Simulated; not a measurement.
**C₇H₄FNO (triplet): geometry and frequencies at several levels**

The task, for C₇H₄FNO (triplet): geometry and frequencies at several levels. Spin multiplicity 3.

Computed with an electronic-structure code (the levels named in each step, unless a step's input says otherwise).

**1. The structure to begin with**

Bond lengths: N1–C2 1.265 Å, C2–C3 1.447 Å, C3–C4 1.365 Å, C4–C5 1.400 Å, C5–C6 1.387 Å, C6–F7 1.344 Å, C2–C8 1.460 Å, C6–C8 1.382 Å, C8–C9 1.451 Å, C9–O10 1.205 Å, C3–H11 1.078 Å, C4–H12 1.080 Å, C5–H13 1.078 Å, C9–H14 1.104 Å. Angles (14 of 21 angles, heavy atoms first): N1–C2–C3 122.5°, N1–C2–C8 121.4°, C3–C2–C8 116.1°, C2–C3–C4 121.4°, C3–C4–C5 121.5°, C4–C5–C6 118.9°, C5–C6–F7 118.4°, C5–C6–C8 122.4°, F7–C6–C8 119.2°, C2–C8–C6 119.7°, C2–C8–C9 114.8°, C6–C8–C9 125.5°, C8–C9–O10 123.0°, C2–C3–H11 116.7°.

As a file:

```xyz
14

N     0.7432   -2.1861    0.3919
C    -0.0548   -1.2170    0.2322
C    -1.4918   -1.3709    0.3100
C    -2.3314   -0.3083    0.1390
C    -1.8409    0.9766   -0.1199
C    -0.4697    1.1668   -0.2034
F    -0.0093    2.4048   -0.4498
C     0.4321    0.1316   -0.0417
C     1.8760    0.2529   -0.1175
O     2.6212   -0.6821    0.0333
H    -1.8632   -2.3632    0.5102
H    -3.3996   -0.4546    0.2049
H    -2.5046    1.8154   -0.2540
H     2.2469    1.2720   -0.3261
```

**2. A rough first relaxation, PBE-D4/def2-SVP**

Contents of input.yaml:

```yaml
crystal:
  periodic: [false, false, false]
  atoms:
    - { symbol: "N", position_ang: [0.7432, -2.18612, 0.39188] }
    - { symbol: C, position_ang: [-0.0548, -1.21703, 0.23222] }
    - { symbol: C, position_ang: [-1.49177, -1.37091, 0.31004] }
    - { symbol: C, position_ang: [-2.33136, -0.30834, 0.13903] }
    - { symbol: C, position_ang: [-1.8409, 0.97659, -0.11989] }
    - { symbol: C, position_ang: [-0.46972, 1.16677, -0.20338] }
    - { symbol: F, position_ang: [-0.0093, 2.40476, -0.44978] }
    - { symbol: C, position_ang: [0.43209, 0.13163, -0.04174] }
    - { symbol: C, position_ang: [1.87601, 0.25286, -0.11752] }
    - { symbol: O, position_ang: [2.62123, -0.68207, 0.03331] }
    - { symbol: H, position_ang: [-1.86322, -2.36316, 0.51025] }
    - { symbol: H, position_ang: [-3.39958, -0.45465, 0.20488] }
    - { symbol: H, position_ang: [-2.50461, 1.81541, -0.254] }
    - { symbol: H, position_ang: [2.24694, 1.272, -0.32612] }
magnetization:
  spin_polarized: true
  initial_magnetization: 2
basis:
  gaussian: { orbitals: def2-SVP }
hamiltonian:
  xc: pbe
  dispersion: d4
relax:
  f_tol: 0.03
  max_steps: 200
```

Command:

```
$ dft run input.yaml --threads 4 --pin off --max-ram 10240MiB --backend cpu --events-out ev --progress --plain --runs-dir out
```

The program printed, cut to the lines that bear on the results:

```text
Warning: RAYON_NUM_THREADS=4 ignored (pool sized by the plan → 4); use --threads N
[...]
Functional definition: PBE
[...]
1801 factors; their error is unknown
[...]
mean field -13549.17972663 eV, -497.9231709899 hartree, gradient 3.6e-5 eV, S^2 2.022765; 1 other end points of the search recorded, 0 dependent functions left out
[...]
reference -13549.17975698 eV, -497.9231721053 hartree; 36, 34 occupied and 124, 126 virtual orbitals, 1801 factors
relax step   1: F+E_penalty+E_count = -13549.61419737 eV  Δ(F+E_penalty+E_count) = +0.000e0 eV  max|allowed force component| = 2.509e0 eV/Å  Δτ_max = 0.0000 Å  (56 SCF iters, accepted)
[...]
relax step   4: F+E_penalty+E_count = -13549.82413144 eV  Δ(F+E_penalty+E_count) = -7.895e-4 eV  max|allowed force component| = 2.014e-1 eV/Å  Δτ_max = 0.0149 Å  (41 SCF iters, accepted)
[...]
relax step   5: F+E_penalty+E_count = -13549.82557632 eV  Δ(F+E_penalty+E_count) = -1.445e-3 eV  max|allowed force component| = 8.532e-3 eV/Å  Δτ_max = 0.0096 Å  (40 SCF iters, accepted)
1801 factors; their error is unknown
[...]
mean field -13549.39758523 eV, -497.9311771455 hartree, gradient 2.1e-5 eV, S^2 2.024592; 2 other end points of the search recorded, 0 dependent functions left out
[...]
reference -13549.39761668 eV, -497.9311783013 hartree; 36, 34 occupied and 124, 126 virtual orbitals, 1801 factors
Total energy: -13549.82560777 eV, -497.9469066839 hartree
Atom 0 at     0.700777    -2.289618     0.404848 Å, force     0.003066    -0.006023     0.000948 eV/Å
Atom 1 at    -0.074944    -1.234947     0.233946 Å, force     0.001284     0.002310     0.003119 eV/Å
Atom 2 at    -1.511215    -1.394290     0.316655 Å, force    -0.005505     0.007942    -0.002675 eV/Å
Atom 3 at    -2.358484    -0.304395     0.141228 Å, force     0.008532    -0.001166     0.000908 eV/Å
Atom 4 at    -1.843952     0.981902    -0.120649 Å, force    -0.006103     0.000504    -0.002050 eV/Å
Atom 5 at    -0.452387     1.154514    -0.204113 Å, force     0.001953    -0.003901     0.002683 eV/Å
Atom 6 at     0.017077     2.387822    -0.454722 Å, force    -0.001143    -0.000884     0.001198 eV/Å
Atom 7 at     0.453987     0.099417    -0.036893 Å, force     0.000629     0.006234    -0.002812 eV/Å
Atom 8 at     1.909718     0.292541    -0.123763 Å, force    -0.003594    -0.004912     0.002346 eV/Å
Atom 9 at     2.720777    -0.611704     0.018528 Å, force     0.003159    -0.003674    -0.000311 eV/Å
Atom 10 at    -1.902448    -2.400187     0.521557 Å, force     0.000701    -0.002166    -0.000964 eV/Å
Atom 11 at    -3.448038    -0.443878     0.207093 Å, force    -0.003134    -0.000256     0.001044 eV/Å
Atom 12 at    -2.498319     1.853488    -0.261458 Å, force    -0.001943     0.000643    -0.000855 eV/Å
Atom 13 at     2.241660     1.347076    -0.333079 Å, force     0.002099     0.005350    -0.002578 eV/Å
Dipole moment:    -0.913868     0.498119    -0.060926 e Å
```

Wall time 16 s (4 threads of Intel Xeon Platinum 8488C (Sapphire Rapids), shared host); peak memory 0.3 GiB.

The steps of the relaxation:

| step | E - E(step 1) (eV) | largest force component (eV/Å) |
| --- | --- | --- |
| 1 | 0.0000 | 2.5091 |
| 2 | -0.1834 | 1.0395 |
| 3 | -0.2091 | 0.3442 |
| 4 | -0.2099 | 0.2014 |
| 5 | -0.2114 | 0.0085 |

Step 1 is the start.

Before: Bond lengths: N1–C2 1.265 Å, C2–C3 1.447 Å, C3–C4 1.365 Å, C4–C5 1.400 Å, C5–C6 1.387 Å, C6–F7 1.344 Å, C2–C8 1.460 Å, C6–C8 1.382 Å, C8–C9 1.451 Å, C9–O10 1.205 Å, C3–H11 1.078 Å, C4–H12 1.080 Å, C5–H13 1.078 Å, C9–H14 1.104 Å. Angles (14 of 21 angles, heavy atoms first): N1–C2–C3 122.5°, N1–C2–C8 121.4°, C3–C2–C8 116.1°, C2–C3–C4 121.4°, C3–C4–C5 121.5°, C4–C5–C6 118.9°, C5–C6–F7 118.4°, C5–C6–C8 122.4°, F7–C6–C8 119.2°, C2–C8–C6 119.7°, C2–C8–C9 114.8°, C6–C8–C9 125.5°, C8–C9–O10 123.0°, C2–C3–H11 116.7°.

After: Bond lengths: N1–C2 1.320 Å, C2–C3 1.447 Å, C3–C4 1.392 Å, C4–C5 1.410 Å, C5–C6 1.405 Å, C6–F7 1.343 Å, C2–C8 1.461 Å, C6–C8 1.401 Å, C8–C9 1.471 Å, C9–O10 1.223 Å, C3–H11 1.099 Å, C4–H12 1.100 Å, C5–H13 1.099 Å, C9–H14 1.125 Å. Angles (14 of 21 angles, heavy atoms first): N1–C2–C3 119.2°, N1–C2–C8 122.7°, C3–C2–C8 118.1°, C2–C3–C4 120.7°, C3–C4–C5 121.0°, C4–C5–C6 119.0°, C5–C6–F7 118.0°, C5–C6–C8 122.8°, F7–C6–C8 119.2°, C2–C8–C6 118.4°, C2–C8–C9 119.3°, C6–C8–C9 122.3°, C8–C9–O10 123.5°, C2–C3–H11 117.7°.

**3. Relaxation, PBE0-D4/def2-TZVP**

Contents of input.yaml:

```yaml
crystal:
  periodic: [false, false, false]
  atoms:
    - { symbol: "N", position_ang: [0.70077656, -2.28961828, 0.40484844] }
    - { symbol: C, position_ang: [-0.07494429, -1.23494679, 0.23394636] }
    - { symbol: C, position_ang: [-1.51121466, -1.39429004, 0.31665537] }
    - { symbol: C, position_ang: [-2.35848405, -0.30439509, 0.14122767] }
    - { symbol: C, position_ang: [-1.84395225, 0.98190202, -0.12064898] }
    - { symbol: C, position_ang: [-0.45238706, 1.15451363, -0.20411342] }
    - { symbol: F, position_ang: [0.01707661, 2.38782153, -0.45472172] }
    - { symbol: C, position_ang: [0.45398741, 0.09941717, -0.03689289] }
    - { symbol: C, position_ang: [1.90971832, 0.29254059, -0.12376265] }
    - { symbol: O, position_ang: [2.72077749, -0.61170405, 0.01852798] }
    - { symbol: H, position_ang: [-1.9024478, -2.40018692, 0.52155714] }
    - { symbol: H, position_ang: [-3.44803821, -0.44387812, 0.20709299] }
    - { symbol: H, position_ang: [-2.49831852, 1.85348825, -0.26145759] }
    - { symbol: H, position_ang: [2.24166045, 1.3470761, -0.33307869] }
magnetization:
  spin_polarized: true
  initial_magnetization: 2
basis:
  gaussian: { orbitals: def2-TZVP }
hamiltonian:
  xc: pbe0
  dispersion: d4
relax:
  f_tol: 0.004
  max_steps: 150
```

Command:

```
$ dft run input.yaml --threads 4 --pin off --max-ram 10240MiB --backend cpu --events-out ev --progress --plain --runs-dir out
```

The program printed:

```text
Warning: RAYON_NUM_THREADS=4 ignored (pool sized by the plan → 4); use --threads N
The last accepted step is kept in <dir> (removed where the run ends without a failure and the disk answers)
Engine: dft, x86_64-unknown-linux-gnu
Functional definition: PBE0
  parameter a = 0.25
  parameter kappa = 0.804
  parameter beta = 0.06672455060314922
  exchange = (1 - a)*pbe_x(kappa = kappa, mu = beta*pi^2/3) + a*exact_x
  correlation = pbe_c(beta = beta)
1898 factors; their error is unknown
mean field evaluation 1: about -13556.5218 eV, gradient 4.3e1 eV
mean field evaluation 2: about -13552.1162 eV, gradient 5.5e1 eV
mean field evaluation 4: about -13564.6179 eV, gradient 4.0e0 eV
mean field evaluation 8: about -13564.7186 eV, gradient 2.7e-1 eV
mean field evaluation 16: about -13564.7366 eV, gradient 7.4e-3 eV
mean field -13564.73662572 eV, -498.4948764863 hartree, gradient 5.9e-5 eV, S^2 2.078788; 0 other end points of the search recorded, 0 dependent functions left out
the calculation of the forces begins
reference -13564.73665672 eV, -498.4948776256 hartree; 36, 34 occupied and 298, 300 virtual orbitals, 1898 factors
relax step   1: F+E_penalty+E_count = -13565.09900896 eV  Δ(F+E_penalty+E_count) = +0.000e0 eV  max|allowed force component| = 1.141e0 eV/Å  Δτ_max = 0.0000 Å  (47 SCF iters, accepted)
these checks for a lower state are left out or cut short: starts, cluster_reference, orbital_swaps, neighbouring_geometries, increment
1898 factors; their error is unknown
mean field evaluation 32: about -13564.8235 eV, gradient 2.5e-5 eV
mean field -13564.82348963 eV, -498.4980686764 hartree, gradient 2.5e-5 eV, S^2 2.072795; 0 other end points of the search recorded, 0 dependent functions left out
the calculation of the forces begins
reference -13564.82352051 eV, -498.4980698111 hartree; 36, 34 occupied and 298, 300 virtual orbitals, 1898 factors
relax step   2: F+E_penalty+E_count = -13565.18833331 eV  Δ(F+E_penalty+E_count) = -8.932e-2 eV  max|allowed force component| = 2.462e-1 eV/Å  Δτ_max = 0.0326 Å  (48 SCF iters, accepted)
these checks for a lower state are left out or cut short: starts, cluster_reference, orbital_swaps, neighbouring_geometries, increment
1898 factors; their error is unknown
mean field -13564.83016203 eV, -498.4983138826 hartree, gradient 2.0e-5 eV, S^2 2.070140; 0 other end points of the search recorded, 0 dependent functions left out
the calculation of the forces begins
reference -13564.83019288 eV, -498.4983150161 hartree; 36, 34 occupied and 298, 300 virtual orbitals, 1898 factors
relax step   3: F+E_penalty+E_count = -13565.19586541 eV  Δ(F+E_penalty+E_count) = -7.532e-3 eV  max|allowed force component| = 1.114e-1 eV/Å  Δτ_max = 0.0132 Å  (49 SCF iters, accepted)
these checks for a lower state are left out or cut short: starts, cluster_reference, orbital_swaps, neighbouring_geometries, increment
1898 factors; their error is unknown
mean field -13564.82950494 eV, -498.4982897349 hartree, gradient 1.7e-5 eV, S^2 2.069871; 0 other end points of the search recorded, 0 dependent functions left out
the calculation of the forces begins
reference -13564.82953579 eV, -498.4982908687 hartree; 36, 34 occupied and 298, 300 virtual orbitals, 1898 factors
relax step   4: F+E_penalty+E_count = -13565.19519304 eV  Δ(F+E_penalty+E_count) = +6.724e-4 eV  max|allowed force component| = 1.771e-1 eV/Å  Δτ_max = 0.0145 Å  (47 SCF iters, rejected (line search))
these checks for a lower state are left out or cut short: starts, cluster_reference, orbital_swaps, neighbouring_geometries, increment
1898 factors; their error is unknown
mean field -13564.83060340 eV, -498.4983301026 hartree, gradient 1.6e-5 eV, S^2 2.069789; 0 other end points of the search recorded, 0 dependent functions left out
the calculation of the forces begins
reference -13564.83063426 eV, -498.4983312368 hartree; 36, 34 occupied and 298, 300 virtual orbitals, 1898 factors
relax step   5: F+E_penalty+E_count = -13565.19621060 eV  Δ(F+E_penalty+E_count) = -3.452e-4 eV  max|allowed force component| = 1.070e-2 eV/Å  Δτ_max = 0.0049 Å  (48 SCF iters, accepted)
these checks for a lower state are left out or cut short: starts, cluster_reference, orbital_swaps, neighbouring_geometries, increment
1898 factors; their error is unknown
mean field -13564.83061327 eV, -498.4983304654 hartree, gradient 1.7e-5 eV, S^2 2.069795; 0 other end points of the search recorded, 0 dependent functions left out
the calculation of the forces begins
reference -13564.83064414 eV, -498.4983315996 hartree; 36, 34 occupied and 298, 300 virtual orbitals, 1898 factors
relax step   6: F+E_penalty+E_count = -13565.19621826 eV  Δ(F+E_penalty+E_count) = -7.660e-6 eV  max|allowed force component| = 2.635e-3 eV/Å  Δτ_max = 0.0006 Å  (48 SCF iters, accepted)
1898 factors; their error is unknown
mean field evaluation 64: about -13564.8306 eV, gradient 6.1e-4 eV
mean field -13564.83061327 eV, -498.4983304654 hartree, gradient 1.7e-5 eV, S^2 2.069795; 1 other end points of the search recorded, 0 dependent functions left out
the calculation of the forces begins
reference -13564.83064414 eV, -498.4983315996 hartree; 36, 34 occupied and 298, 300 virtual orbitals, 1898 factors
Total energy: -13565.19624913 eV, -498.5117673351 hartree
Atom 0 at     0.659715    -2.287616     0.407485 Å, force    -0.002273    -0.001197     0.000442 eV/Å
Atom 1 at    -0.092189    -1.223073     0.233341 Å, force     0.002635    -0.000987    -0.000014 eV/Å
Atom 2 at    -1.506495    -1.379718     0.313597 Å, force    -0.001193     0.001541    -0.000222 eV/Å
Atom 3 at    -2.341469    -0.300293     0.139512 Å, force    -0.000765    -0.000072    -0.000069 eV/Å
Atom 4 at    -1.824267     0.965862    -0.118361 Å, force    -0.000086     0.000444    -0.000064 eV/Å
Atom 5 at    -0.447434     1.122168    -0.197143 Å, force     0.000538     0.001241    -0.000198 eV/Å
Atom 6 at     0.018450     2.347883    -0.445472 Å, force     0.000943    -0.001275     0.000265 eV/Å
Atom 7 at     0.448039     0.083222    -0.032773 Å, force    -0.000497     0.000957     0.000208 eV/Å
Atom 8 at     1.896802     0.304230    -0.125990 Å, force     0.002028     0.000878    -0.000755 eV/Å
Atom 9 at     2.717256    -0.567467     0.009317 Å, force    -0.000574    -0.000859     0.000321 eV/Å
Atom 10 at    -1.896932    -2.368890     0.514515 Å, force     0.001971    -0.001142     0.000131 eV/Å
Atom 11 at    -3.414805    -0.433704     0.203206 Å, force    -0.000386     0.000736    -0.000226 eV/Å
Atom 12 at    -2.462188     1.828923    -0.258696 Å, force    -0.001132    -0.001009     0.000295 eV/Å
Atom 13 at     2.199727     1.346212    -0.333359 Å, force    -0.001209     0.000744    -0.000113 eV/Å
Dipole moment:    -0.996976     0.480924    -0.055142 e Å
```

Wall time 87 s (4 threads of Intel Xeon Platinum 8488C (Sapphire Rapids), shared host); peak memory 1.7 GiB.

The steps of the relaxation:

| step | E - E(step 1) (eV) | largest force component (eV/Å) |
| --- | --- | --- |
| 1 | 0.0000 | 1.1410 |
| 2 | -0.0893 | 0.2462 |
| 3 | -0.0969 | 0.1114 |
| 4 | -0.0962 | 0.1771 |
| 5 | -0.0972 | 0.0107 |
| 6 | -0.0972 | 0.0026 |

Step 1 is the start. Step 4 was tried and not accepted.

Before: Bond lengths: N1–C2 1.320 Å, C2–C3 1.447 Å, C3–C4 1.392 Å, C4–C5 1.410 Å, C5–C6 1.405 Å, C6–F7 1.343 Å, C2–C8 1.461 Å, C6–C8 1.401 Å, C8–C9 1.471 Å, C9–O10 1.223 Å, C3–H11 1.099 Å, C4–H12 1.100 Å, C5–H13 1.099 Å, C9–H14 1.125 Å. Angles (14 of 21 angles, heavy atoms first): N1–C2–C3 119.2°, N1–C2–C8 122.7°, C3–C2–C8 118.1°, C2–C3–C4 120.7°, C3–C4–C5 121.0°, C4–C5–C6 119.0°, C5–C6–F7 118.0°, C5–C6–C8 122.8°, F7–C6–C8 119.2°, C2–C8–C6 118.4°, C2–C8–C9 119.3°, C6–C8–C9 122.3°, C8–C9–O10 123.5°, C2–C3–H11 117.7°.

After: Bond lengths: N1–C2 1.315 Å, C2–C3 1.425 Å, C3–C4 1.376 Å, C4–C5 1.392 Å, C5–C6 1.388 Å, C6–F7 1.335 Å, C2–C8 1.438 Å, C6–C8 1.381 Å, C8–C9 1.468 Å, C9–O10 1.205 Å, C3–H11 1.082 Å, C4–H12 1.083 Å, C5–H13 1.082 Å, C9–H14 1.105 Å. Angles (14 of 21 angles, heavy atoms first): N1–C2–C3 118.1°, N1–C2–C8 123.0°, C3–C2–C8 118.9°, C2–C3–C4 120.6°, C3–C4–C5 120.8°, C4–C5–C6 118.8°, C5–C6–F7 117.4°, C5–C6–C8 123.5°, F7–C6–C8 119.1°, C2–C8–C6 117.5°, C2–C8–C9 121.3°, C6–C8–C9 121.3°, C8–C9–O10 123.8°, C2–C3–H11 118.0°.

[end of part 1 of 2]
